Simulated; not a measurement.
# CdPtC4N4: one candidate of a structure search

Where does this trial cell of CdPtC4N4 go when cell and atoms are let free?

Program: an electronic-structure code. Level of theory: DFT PBE, scalar-relativistic, plane waves, PAW. These are calculated values, not measurements.

**1. Starting point**

The structure is cubic, space group P-43m (No. 215). The conventional cell has a = 5.987 Å, b = 5.987 Å, c = 5.987 Å, α = 90.00°, β = 90.00°, γ = 90.00°. Around Cd (site symmetry -43m) lie 4 N at 2.10 Å. Around Pt (site symmetry -43m) lie 4 C at 1.92 Å. C (site symmetry 3m) has 1 N at 1.17 Å and 1 Pt at 1.92 Å in its first shell of neighbours. N (site symmetry 3m) has 1 C at 1.17 Å in its first shell of neighbours.

As a file:

```
Cd Pt C N
1.0
     5.98654    0.00000    0.00000
     0.00000    5.98654    0.00000
     0.00000    0.00000    5.98654
Cd Pt C N
1 1 4 4
Direct
  0.50000 0.50000 0.50000
  0.00000 0.00000 0.00000
  0.18488 0.18488 0.18488
  0.18488 0.81512 0.81512
  0.81512 0.18488 0.81512
  0.81512 0.81512 0.18488
  0.29771 0.29771 0.29771
  0.29771 0.70229 0.70229
  0.70229 0.29771 0.70229
  0.70229 0.70229 0.29771
```

Recipe of the guess: two interpenetrating cyanide-bridged diamond nets (P-43m, No. 215). Its size is a rough estimate.

**2. Probe: one point on a coarse mesh**

Contents of input.yaml:

```yaml
crystal:
  lattice:
    - [5.98654494, 0.0, 0.0]
    - [0.0, 5.98654494, 0.0]
    - [0.0, 0.0, 5.98654494]
  atoms:
    - { symbol: Cd, position: [0.5, 0.5, 0.5] }
    - { symbol: Pt, position: [0.0, 0.0, 0.0] }
    - { symbol: C, position: [0.184878, 0.184878, 0.184878] }
    - { symbol: C, position: [0.184878, 0.815122, 0.815122] }
    - { symbol: C, position: [0.815122, 0.184878, 0.815122] }
    - { symbol: C, position: [0.815122, 0.815122, 0.184878] }
    - { symbol: "N", position: [0.29771434, 0.29771434, 0.29771434] }
    - { symbol: "N", position: [0.29771434, 0.70228566, 0.70228566] }
    - { symbol: "N", position: [0.70228566, 0.29771434, 0.70228566] }
    - { symbol: "N", position: [0.70228566, 0.70228566, 0.29771434] }
basis:
  ecutwfc: 420
kpoints:
  mp_grid: { grid: [4, 4, 4] }
hamiltonian:
  xc: pbe
scf:
  occupations: { method: gaussian, width: 0.1 }
  lower_state_search: "off"
output:
  forces: true
  stress: true
  eigenvalues: true
```

Launch:

```bash
$ dft run input.yaml --threads 1 --pin off --max-ram 2560MiB --backend cpu --events-out ev --progress --plain --runs-dir out
```

The log of the run, shortened:

```text
Warning: RAYON_NUM_THREADS=1 ignored (pool sized by the plan → 1); use --threads N
[...]
Pseudopotentials: kind: paw
Pseudopotential: Cd, paw, valence charge 20, recommended cutoff 420 eV (normal), Cd.paw
Pseudopotential: Pt, paw, valence charge 18, recommended cutoff 420 eV (normal), Pt.paw
Pseudopotential: C, paw, valence charge 4, recommended cutoff 420 eV (normal), C.paw
Pseudopotential: N, paw, valence charge 5, recommended cutoff 420 eV (normal), N.paw
Functional definition: PBE
[...]
Crystal: 10 atoms, lattice volume = 214.550 Å³
Basis set: ecut = 420 eV, 4169 PW (Γ), exchange–correlation on 90×90×90 points (8 copies of the dense FFT grid, shifted against one another)
[...]
Entropy (-TS):   -0.099590 eV (-9.959 meV/atom)
Fermi energy:    1.603964 eV
[...]
--- Forces (eV/Å), atoms counted from 1 ---
  atom   1  Cd    -0.00000000     0.00000000     0.00000000
  atom   2  Pt    -0.00000000     0.00000000     0.00000000
  atom   3  C      0.58164323     0.58164323     0.58164323
  atom   4  C      0.58164323    -0.58164323    -0.58164323
  atom   5  C     -0.58164323     0.58164323    -0.58164323
  atom   6  C     -0.58164323    -0.58164323     0.58164323
  atom   7  N     -0.15847553    -0.15847553    -0.15847553
  atom   8  N     -0.15847553     0.15847553     0.15847553
[...]
--- Stress (GPa, compression-positive) ---
        5.759251      -0.000000       0.000000
        0.000000       5.759251      -0.000000
       -0.000000      -0.000000       5.759251
  P = ⅓ Tr σ = 5.7593 GPa (57.593 kbar)
--- Band table (eV; the first three rows and the last of 10) ---
[...]
```

Wall time 10 s (1 thread of Intel Xeon Platinum 8259CL at 2.50GHz (Skylake/Cascade Lake), shared host); peak memory 0.5 GiB.

Read-out: pressure 5.8 GPa, largest force 1.01 eV/Å, gap on this mesh none (metal). A cheap, loose relaxation comes first.

**3. Spin check on a coarse mesh**

Edit input.yaml of step 2 so:

```diff
@@ -7,3 +7,3 @@
     - { symbol: Cd, position: [0.5, 0.5, 0.5] }
-    - { symbol: Pt, position: [0.0, 0.0, 0.0] }
+    - { symbol: Pt, position: [0.0, 0.0, 0.0], spin: 1.0 }
     - { symbol: C, position: [0.184878, 0.184878, 0.184878] }
@@ -29 +29,4 @@
   eigenvalues: true
+  populations: true
+magnetization:
+  spin_polarized: true
```

Launch:

```bash
$ dft run input.yaml --threads 1 --pin off --max-ram 2560MiB --backend cpu --events-out ev --progress --plain --runs-dir out
```

The log of the run, shortened:

```text
[...]
SCF converged after 17 iterations
Magnetization: 2.0000 μB (38.0000 up, 36.0000 down)
Absolute magnetization: 2.0181 μB (∫|ρ↑−ρ↓|, with the PAW one-centre terms)
Spin contamination: 0.0019 ħ² per cell (⟨S²⟩ above its minimum at these occupations)
[...]
Free energy (F): -23311.197464 eV
[...]
E sigma→0 (E₀):  -23311.171178 eV
Entropy (-TS):   -0.052572 eV (-5.257 meV/atom)
Fermi energy:    1.768644 eV
[...]
--- Löwdin populations: 10 sites ---
  site symbol       q [e]    m [muB]
     0     Cd     18.4609     0.0152
     1     Pt     16.8243     0.7150
     2      C      4.1138     0.1539
     3      C      4.1138     0.1539
     4      C      4.1138     0.1539
     5      C      4.1138     0.1539
     6      N      5.3734     0.1353
     7      N      5.3734     0.1353
     8      N      5.3734     0.1353
     9      N      5.3734     0.1353
  spilling = 0.010355 (of n_electrons = 74.000000)
```

Run time: 36 s. Hardware: 1 thread of Intel Xeon Platinum 8259CL at 2.50GHz (Skylake/Cascade Lake), shared host; peak memory 0.57 GiB.

By site:

```
atom  moment in the atom's sphere (μB)  Löwdin electrons
 Cd1                              0.02             18.46
 Pt2                              0.48             16.82
  C3                              0.02              4.11
  C4                              0.02              4.11
  C5                              0.02              4.11
  C6                              0.02              4.11
  N7                              0.06              5.37
  N8                              0.06              5.37
  N9                              0.06              5.37
 N10                              0.06              5.37
```

The Löwdin counts miss 0.77 of the 74 electrons, which the atomic orbitals do not span, so they are no charges.

The same cell is solved with trial moments on Pt. The largest site moment that stays is 0.48 μB and the cell's total 2.00 μB. The workflow keeps spin only above 0.25 μB on a site, so spin is kept from here on.

[end of part 1 of 3]
